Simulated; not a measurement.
# WO: magnetic states

Aim, for WO: relax the cell, then find which magnetic order is lowest.

Computed with an electronic-structure code (DFT PBE, scalar-relativistic, plane waves, PAW for the base; runs at other levels say so in their headings and inputs, unless a step's input says otherwise).

2 further runs of the same task are left out: 1 for a known fault of the program, 1 that didn't finish.

## 1. Starting point

The structure is hexagonal, space group P6_3/mmc (No. 194). Conventional cell: a = 2.920 Å, b = 2.920 Å, c = 4.526 Å, α = 90.00°, β = 90.00°, γ = 120.00°. W (site symmetry -3m) is surrounded by 6 O at 2.03 Å and 2 W at 2.26 Å. Around O (site symmetry -6m2) lie 6 W at 2.03 Å.

Structure file:

```
CELL_PARAMETERS angstrom
2.92018 0.00000 0.00000
-1.46009 2.52895 0.00000
0.00000 0.00000 4.52629
ATOMIC_POSITIONS crystal
W 0.00000 0.00000 0.00000
W 0.00000 0.00000 0.50000
O 0.33333 0.66667 0.25000
O 0.66667 0.33333 0.75000
```

The structure is invented: a known structure type filled with these elements, not a reported compound.

## 2. A first look at the start

input.yaml reads:

```yaml
crystal:
  lattice:
    - [2.9201847343, 0.0, 0.0]
    - [-1.4600923672, 2.5289541637, 0.0]
    - [0.0, 0.0, 4.5262863382]
  atoms:
    - { symbol: W, position: [0.0, 0.0, 0.0], spin: 1.0 }
    - { symbol: W, position: [0.0, 0.0, 0.5], spin: 1.0 }
    - { symbol: O, position: [0.3333333333, 0.6666666667, 0.25] }
    - { symbol: O, position: [0.6666666667, 0.3333333333, 0.75] }
basis:
  ecutwfc: 420
kpoints:
  mp_grid: { grid: [6, 6, 4] }
hamiltonian:
  xc: pbe
scf:
  occupations: { method: gaussian, width: 0.1 }
  lower_state_search: "off"
output:
  forces: true
  stress: true
  eigenvalues: true
  populations: true
magnetization:
  spin_polarized: true
```

Run with:

```sh
$ dft run input.yaml --threads 1 --pin off --max-ram 2560MiB --backend cpu --events-out ev --progress --plain --runs-dir out
```

Standard output, shortened:

```text
Warning: RAYON_NUM_THREADS=1 ignored (pool sized by the plan → 1); use --threads N
[...]
Pseudopotentials: kind: paw
Pseudopotential: W, paw, valence charge 14, recommended cutoff 420 eV (normal), W.paw
Pseudopotential: O, paw, valence charge 6, recommended cutoff 420 eV (normal), O.paw
Functional definition: PBE
[...]
Crystal: 4 atoms, lattice volume = 33.427 Å³
Basis set: ecut = 420 eV, 627 PW (Γ), exchange–correlation on 40×40×64 points (8 copies of the dense FFT grid, shifted against one another)
Bands: 26, of which v1, the nominal top of the filled ones, is band 20 counted from 1 (19 counted from 0)
Symmetry: 24 space group operations
Space group: P63/mmc (ITA 194), of the structure as read, at distance tolerance 3.2e-5 Å
Magnetic group: BNS 194.263 (UNI 1493), of the structure as read, at distance tolerance 3.2e-5 Å
k-points: 21 of 144
[...]
WARN: the starting moments were not kept: the SCF closed with an absolute magnetisation of 2.1e-6 μB, where they sum to 2 μB in size (2 sites). That is at most 0.1 of that sum. Measured as dr2_m measures the in/out step, that magnetisation stands 6.3e-13 eV from none, at or under the [...]
Free energy (F): -21893.493133 eV
[...]
E sigma→0 (E₀):  -21893.483945 eV
Entropy (-TS):   -0.018376 eV (-4.594 meV/atom)
Fermi energy:    28.334515 eV
[...]
--- Forces (eV/Å), atoms counted from 1 ---
  atom   1  W     -0.00000000     0.00000000     0.00000000
  atom   2  W      0.00000000    -0.00000000     0.00000000
  atom   3  O     -0.00000000     0.00000000     0.00000000
  atom   4  O      0.00000000    -0.00000000     0.00000000
[...]
--- Stress (GPa, compression-positive) ---
      114.466504       0.000000       0.000000
       -0.000000     114.466504       0.000000
        0.000000       0.000000     266.007701
  P = ⅓ Tr σ = 164.9802 GPa (1649.802 kbar)
--- Band table (eV; the first three rows and the last of 42) ---
[... band rows left out ...]
[...]
--- Löwdin populations: 4 sites ---
  site symbol       q [e]    m [muB]
     0      W     13.4353     0.0000
     1      W     13.4353     0.0000
     2      O      6.4733     0.0000
     3      O      6.4733     0.0000
  spilling = 0.004568 (of n_electrons = 40.000000)
```

Run time: 3.4 s. Hardware: 1 thread of Intel Xeon Platinum 8488C (Sapphire Rapids), shared host; peak memory 0.36 GiB.

Per atom:

```tsv
atom	Löwdin electrons
W1	13.44
W2	13.44
O3	6.47
O4	6.47
```

The Löwdin counts miss 0.18 of the 40 electrons, which the atomic orbitals do not span, so they are no charges.

From the probe: pressure 165.0 GPa, largest force 0.00 eV/Å, gap on this mesh none (metal). With stress or forces this large, a rough relaxation on a coarse mesh goes ahead of the careful one.

(Part 1 of 4 ends here.)
